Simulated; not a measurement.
**BaBiAsRu2: elastic constants**

Aim: for BaBiAsRu2, read the electric field gradients at the nuclei and compute the elastic constants.

Computed with an electronic-structure code (DFT PBEsol, scalar-relativistic, plane waves, PAW, unless a step's input says otherwise).

2 further runs of the same task are left out: 2 set aside as unsound or not needed.

## Step 1: The structure to begin with

It takes space group I4mm (No. 107, tetragonal). The conventional cell has a = 4.238 Å, b = 4.238 Å, c = 12.857 Å, α = 90.00°, β = 90.00°, γ = 90.00°. Ba (site symmetry 4mm) has 4 As at 3.43 Å and 4 Ru at 3.52 Å and 4 Bi at 3.60 Å as nearest neighbours. Bi (site symmetry 4mm) has 4 Ru at 2.67 Å as nearest neighbours. As (site symmetry 4mm) is surrounded by 4 Ru at 2.41 Å and 4 Ba at 3.43 Å. Ru (site symmetry 2mm) is surrounded by 2 As at 2.41 Å and 2 Bi at 2.67 Å.

As a file:

```
Ba Bi As Ru
1.0
    -2.11876    2.11876    6.42836
     2.11876   -2.11876    6.42836
     2.11876    2.11876   -6.42836
Ba Bi As Ru
1 1 1 2
Cartesian
  0.0000 0.0000 -0.2279
  0.0000 0.0000 8.2021
  0.0000 0.0000 4.5300
  0.0000 2.1188 3.3904
  2.1188 0.0000 3.3904
```

The cell was made up by rule, so the compound may not exist in this form.

This cell was relaxed beforehand with the same method: volume 23.09 Å³/atom, gap on the mesh none (metal).

The cell was built by a swap of As by Bi on half of its sites in BaAs2Ru2; it need not be the stable form of this composition.

## Step 2: Electric field gradients at the nuclei

input.yaml

```yaml
crystal:
  lattice:
    - [-2.1187614855, 2.1187614855, 6.4283550729]
    - [2.1187614855, -2.1187614855, 6.4283550729]
    - [2.1187614855, 2.1187614855, -6.4283550729]
  atoms:
    - { symbol: Ba, position: [-0.017728626, -0.017728626, 0.0] }
    - { symbol: Bi, position: [0.6379652087, 0.6379652087, 0.0] }
    - { symbol: As, position: [0.3523425395, 0.3523425395, 0.0] }
    - { symbol: Ru, position: [0.7637104388, 0.2637104388, 0.5] }
    - { symbol: Ru, position: [0.2637104388, 0.7637104388, 0.5] }
basis:
  ecutwfc: 420
kpoints:
  mp_grid: { grid: [12, 12, 12] }
hamiltonian:
  xc: pbesol
scf:
  occupations: { method: fermi_dirac, width: 0.15 }
output:
  forces: true
  stress: true
  eigenvalues: true
  efg: {}
checkpoint:
  read: start.run
  write: ck
  compress: false
  write_wavefunctions: false
  write_every: 100000
```

Run with:

```bash
> dft run input.yaml --threads 2 --pin off --max-ram 6144MiB --backend cpu --events-out ev --progress --plain --runs-dir out
```

What it wrote, shortened:

```text
Warning: RAYON_NUM_THREADS=2 ignored (pool sized by the plan → 2); use --threads N
[...]
band count auto-derived: 45 (N_el = 72.0; filled up to band 36; 44 by the electrons, moments and atoms)
Ru, Ba, Bi: output.efg is read without spin–orbit coupling, which moves field gradients at and beside such atoms by some per cent and up to a factor of two; PAW files take it under magnetization.noncollinear and magnetization.spin_orbit
[...]
Pseudopotentials: kind: paw
Pseudopotential: Ba, paw, valence charge 10, recommended cutoff 420 eV (normal), Ba.paw
Pseudopotential: Bi, paw, valence charge 15, recommended cutoff 420 eV (normal), Bi.paw
Pseudopotential: As, paw, valence charge 15, recommended cutoff 420 eV (normal), As.paw
Pseudopotential: Ru, paw, valence charge 16, recommended cutoff 420 eV (normal), Ru.paw
Functional definition: PBEsol
[...]
Crystal: 5 atoms, lattice volume = 115.431 Å³
Basis set: ecut = 420 eV, 2237 PW (Γ), FFT grids on a1+a3, a2+a3, a3, exchange–correlation on 60×60×96 points (8 copies of the dense FFT grid, shifted against one another)
Bands: 45, of which v1, the nominal top of the filled ones, is band 36 counted from 1 (35 counted from 0)
Symmetry: 8 space group operations
Space group: I4mm (ITA 107), of the structure as read, at distance tolerance 4.9e-5 Å
k-points: 163 of 1728 (time reversal used)
[...]
SCF iter   3: F=-34552.662849 eV  HF=-34552.662849 eV  |F-HF|=2.41e-9  |Δ(HF+E_count)|=   1.30e-9  Δρ=2.06e-6  dr2=3.23e-9  ethr=9.71e-12  ⟨swp⟩=2.0  Hψ=20652  notcnv=0
[...]
SCF converged after 3 iterations
Free energy (F): -34552.662849 eV
[...]
E sigma→0 (E₀):  -34552.559634 eV
Entropy (-TS):   -0.206431 eV (-41.286 meV/atom)
Fermi energy:    13.816085 eV
[...]
--- Forces (eV/Å), atoms counted from 1 ---
  atom   1  Ba    -0.00000000    -0.00000000     0.00034038
  atom   2  Bi     0.00000000    -0.00000000    -0.00027131
  atom   3  As    -0.00000000     0.00000000    -0.00029142
  atom   4  Ru    -0.00000000     0.00000000     0.00010129
  atom   5  Ru    -0.00000000     0.00000000     0.00010129
[...]
--- Stress (GPa, compression-positive) ---
        0.002587      -0.000000      -0.000000
       -0.000000       0.002587       0.000000
       -0.000000      -0.000000       0.001357
  P = ⅓ Tr σ = 0.0022 GPa (0.022 kbar)
--- PAW observables at the nuclei: V_zz in 10²¹ V/m², potentials from the cell's mean, atoms counted from 1 ---
  atom   1  Ba V_zz =   -10.197675   η = 0.0000   by run symmetry: allowed
            electrostatic potential = -9628.688868 V   contact ρ = none
  atom   2  Bi V_zz =    -5.604638   η = 0.0000   by run symmetry: allowed
            electrostatic potential = -17834.336826 V   contact ρ = none
  atom   3  As V_zz =    +2.392034   η = 0.0000   by run symmetry: allowed
            electrostatic potential = -4521.350782 V   contact ρ = none
[...]
            electrostatic potential = -6797.129962 V   contact ρ = none
[...]
            electrostatic potential = -6797.129962 V   contact ρ = none
--- Band table (eV; the first three rows and the last of 163) ---
[...]
```

It took 50 s on 2 threads of Intel Xeon Platinum 8259CL at 2.50GHz (Skylake/Cascade Lake), shared host; peak memory 0.9 GiB.

One row a distinct site:

```csv
atom,V_zz (10²¹ V/m²),η
Ba1,-10.20,0.00
Bi2,-5.60,0.00
As3,2.39,0.00
Ru4,4.25,0.50
```

(Part 1 of 2 ends here.)
